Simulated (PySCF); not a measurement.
# MP2/def2-TZVP run of C2H5Br (bromoethane)

Aim: the vertical ionisation energy of C2H5Br (bromoethane) at MP2/def2-TZVP, from 2 runs. The job is set up through a Python script.

The results are computed with PySCF 2.14.0.

### 1 The structure to begin with

C2H5Br: 8 atoms, total charge 0, spin state singlet. SMILES: `CCBr`. Geometry: relaxed at PBE0-D4/def2-TZVP.

Bond lengths: C1–C2 1.506 Å, C2–Br3 1.950 Å, C1–H4 1.095 Å, C1–H5 1.091 Å, C1–H6 1.091 Å, C2–H7 1.088 Å, C2–H8 1.088 Å. Some angles: C1–C2–Br3 111.6°, C1–C2–H7 112.5°, C1–C2–H8 112.5°, Br3–C2–H7 105.3°, Br3–C2–H8 105.3°, C2–C1–H4 109.4°, C2–C1–H5 111.3°, C2–C1–H6 111.3°, H7–C2–H8 109.2°, H4–C1–H5 108.3°.

### 2 A single-point energy at MP2/def2-TZVP

Input file calc.py:

```python
from pyscf import gto, scf, mp

mol = gto.Mole()
mol.atom = '''
C     -0.810881     1.115127    -0.621342
C      0.459203    -1.207913     0.420464
Br     3.769059    -0.422165     1.837570
H     -2.657333     0.597909    -1.397075
H      0.307836     1.966071    -2.129154
H     -1.101332     2.530910     0.848487
H      0.810315    -2.627286    -1.025176
H     -0.602634    -2.060935     1.960780
'''
mol.verbose = 4
mol.spin = 0
mol.basis = 'def2-tzvp'
mol.unit = 'bohr'
mol.max_memory = 1860
mol.charge = 0
mol.build()

mf = scf.RHF(mol)
mf.conv_tol = 1e-10
mf.kernel()
if not mf.converged:
    mf = mf.newton().run(mf.mo_coeff, mf.mo_occ)

pt = mp.MP2(mf, frozen=11).run()
e_tot = pt.e_tot
print('E = %.10f Eh' % e_tot)
```

Command:

```
$ OMP_NUM_THREADS=1 python calc.py
```

The log of the run:

```text
PySCF version 2.14.0

[... 64 lines left out ...]
converged SCF energy = -2651.09605379376
[... 1 line left out ...]
******** <class 'pyscf.mp.mp2.RMP2'> ********
nocc = 15, nmo = 129
frozen orbitals 11
E(RMP2) = -2651.71603330673  E_corr = -0.619979512966114
E(SCS-RMP2) = -2651.70130249374  E_corr = -0.605248699971789
E_corr(same-spin) = -0.160069287216402
E_corr(oppo-spin) = -0.459910225749713
E = -2651.7160333067 Eh
```

It took 9.3 s on 1 thread of Arm Neoverse V1, shared host; peak memory 0.63 GiB.

### 3 The doublet cation, same level

Input file geometry.xyz:

```xyz
8

C     -0.429100     0.590100    -0.328800
C      0.243000    -0.639200     0.222500
Br     1.994500    -0.223400     0.972400
H     -1.406200     0.316400    -0.739300
H      0.162900     1.040400    -1.126700
H     -0.582800     1.339300     0.449000
H      0.428800    -1.390300    -0.542500
H     -0.318900    -1.090600     1.037600
```

Input file input.py:

```python
from pyscf import gto, scf, mp

mol = gto.Mole()
mol.atom = 'geometry.xyz'
mol.charge = 1
mol.spin = 1
mol.basis = 'def2-tzvp'
mol.verbose = 3
mol.max_memory = 1860
mol.build()

mf = scf.UHF(mol)
mf.conv_tol = 1e-10
mf.kernel()
if not mf.converged:
    mf = mf.newton().run(mf.mo_coeff, mf.mo_occ)

pt = mp.MP2(mf, frozen=11).run()
energy = pt.e_tot
print('E(%s) = %.9f' % ('MP2', energy))
```

Command:

```
$ OMP_NUM_THREADS=1 python input.py
```

The log of the run:

```text
converged SCF energy = -2650.75136388528  <S^2> = 0.76107551  2S+1 = 2.011045
E(UMP2) = -2651.33075544754  E_corr = -0.579391562258265
E(SCS-UMP2) = -2651.3186983311  E_corr = -0.567334445821192
E(MP2) = -2651.330755448
```

Run time: 18 s. Hardware: 1 thread of Arm Neoverse V1, shared host; peak memory 0.66 GiB.

### 4 Outcome

At MP2/def2-TZVP, 11 core orbitals frozen:

```
                                                                  quantity           value
                                              singlet C2H5Br: total energy  -2651.71603 Eh
                      singlet C2H5Br: dipole moment (Hartree–Fock density)          2.41 D
                       singlet C2H5Br: HOMO energy (Hartree–Fock orbitals)       -10.79 eV
                       singlet C2H5Br: LUMO energy (Hartree–Fock orbitals)         3.50 eV
                     singlet C2H5Br: HOMO–LUMO gap (Hartree–Fock orbitals)        14.29 eV
              singlet C2H5Br: correlation energy (11 core orbitals frozen)      -620.0 mEh
                                              doublet cation: total energy  -2651.33076 Eh
doublet cation: HOMO energy (Hartree–Fock orbitals) (highest over α and β)       -18.53 eV
 doublet cation: LUMO energy (Hartree–Fock orbitals) (lowest over α and β)        -8.07 eV
              doublet cation: correlation energy (11 core orbitals frozen)      -579.4 mEh
                         doublet cation: ⟨S²⟩ of the reference determinant           0.761
                        vertical ionisation energy (to the doublet cation)       10.484 eV
```

What this shows: Removing an electron at fixed nuclei costs 10.48 eV (1012 kJ/mol).
